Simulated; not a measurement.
# Sc2InN3: from a guess to a relaxed structure, part 4 of 4

Where does this trial cell of Sc2InN3 go when cell and atoms are let free?

DFT PBE, scalar-relativistic, plane waves, PAW. The steps go on from the part before.

## 7. A further run, with the input changed

Contents of input.yaml:

```yaml
crystal:
  lattice:
    - [4.1984907079, 0.0, 0.0]
    - [0.0, 4.1984907079, 0.0]
    - [0.0, 0.0, 5.8367355862]
  atoms:
    - { symbol: Sc, position: [0.0, 0.0, 0.5], spin: -0.6 }
    - { symbol: Sc, position: [0.0, 0.0, 0.0], spin: -0.11 }
    - { symbol: In, position: [0.5, 0.5, 0.5] }
    - { symbol: "N", position: [0.5, 0.0, 0.0], spin: 0.23 }
    - { symbol: "N", position: [0.0, 0.5, 0.0], spin: 0.23 }
    - { symbol: "N", position: [0.5, 0.5, 0.0], spin: 1.0 }
basis:
  ecutwfc: 420
  ecutrho_ratio: 12
kpoints:
  mp_grid: { grid: [10, 10, 8] }
hamiltonian:
  xc: pbe
scf:
  occupations: { method: gaussian, width: 0.1 }
  convergence: { dr2_threshold: 0.0001 }
output:
  forces: true
  eigenvalues: true
  stress: true
magnetization:
  spin_polarized: true
```

The run is started by

```
> dft run input.yaml --threads 1 --pin off --max-ram 2560MiB --backend cpu --events-out ev --progress --plain --runs-dir out
```

Standard output, shortened:

```text
Warning: scf.convergence.dr2_threshold = 1e-4 eV is looser than this run's default, which is 1e-7 eV or tighter. The error in the forces grows as the threshold's square root, so leave the key out unless less accurate forces are enough
Warning: output.stress: scf.convergence.dr2_threshold = 1e-4 eV is looser than the 6e-10 eV advised for a printed stress (1e-10 eV for each atom of the cell: 6). What an SCF threshold leaves in a stress goes as its square root, and in the free energy as the threshold itself, and one [...]
Warning: RAYON_NUM_THREADS=1 ignored (pool sized by the plan → 1); use --threads N
[...]
Pseudopotentials: kind: paw
[...]
Free energy (F): -11014.393175 eV
[...]
E sigma→0 (E₀):  -11014.382716 eV
Entropy (-TS):   -0.020918 eV (-3.486 meV/atom)
Fermi energy:    8.092211 eV
[...]
--- Forces (eV/Å), atoms counted from 1 ---
  atom   1  Sc    -0.00000000    -0.00000000     0.00000000
  atom   2  Sc    -0.00000000    -0.00000000     0.00000000
  atom   3  In    -0.00000000    -0.00000000     0.00000000
  atom   4  N      0.00000000    -0.00000000     0.00000000
  atom   5  N      0.00000000    -0.00000000     0.00000000
  atom   6  N      0.00000000     0.00000000     0.00000000
[...]
--- Stress (GPa, compression-positive) ---
       -0.010171       0.000000       0.000000
        0.000000      -0.010171       0.000000
        0.000000       0.000000       0.015721
  P = ⅓ Tr σ = -0.0015 GPa (-0.015 kbar)
--- Band table (eV; the first three rows and the last of 210) ---
[...]
```

Wall time 67 s (1 thread of Arm Neoverse V2, shared host); peak memory 0.97 GiB.

## 8. Can this result be trusted?

This run ends as converged, with warnings (force scf threshold loose, published levels not confirmed, stress scf threshold loose). Its log warns: «scf.convergence.dr2_threshold = 1e-4 eV is looser than this run's default, which is 1e-7 eV or tighter. The error in the forces grows as the threshold's square root ...»

The suspect setting: scf.convergence.dr2_threshold is 0.0001. The threshold is looser than the default, so the loop may stop short of self-consistency.

The way back: delete scf.convergence.dr2_threshold (the default then holds).

| run | ending | energy change | pressure (GPa) | gap (eV) | abs. moment (μB) | force (eV/Å) | cycles | time |
| --- | --- | --- | --- | --- | --- | --- | --- | --- |
| step 6 | converged | 0 | 0.0 | 0.00 | 2.48 | 0.00 | - | 7.3 min |
| altered | converged | 0.0 meV/atom | 0.0 | 0.00 | 2.48 | 0.00 | 12 | 67 s |

Changing the numerical grids and convergence setting hardly moves the energy: 0.0 meV/atom.

## 9. What came out

The summary covers parts 1 to 4. Changes of volume or cell count from the first structure of part 1.

```
                                                              quantity                                                                      value
                                symmetry at the end (tolerance 0.05 Å)                                               space group P4/mmm (No. 123)
                                                     conventional cell  a = 4.198 Å, b = 4.198 Å, c = 5.837 Å, α = 90.00°, β = 90.00°, γ = 90.00°
                                                                volume                                                              17.15 Å³/atom
energy over the elements (uncorrected; H, N, O, F and Cl as molecules)                                                              +1.19 eV/atom
                                                       gap on the mesh                                                               none (metal)
                                                          total moment                                                              -0.61 μB/cell
```

In words: The space group P4/mmm (No. 123) is kept, and the volume per atom shrinks by 7.3 % from the first guess. The formation energy is positive, so the separate elements lie lower. No finished test with a distortion of lower symmetry is shown, so the end may be a saddle point. Other magnetic orders were not searched.
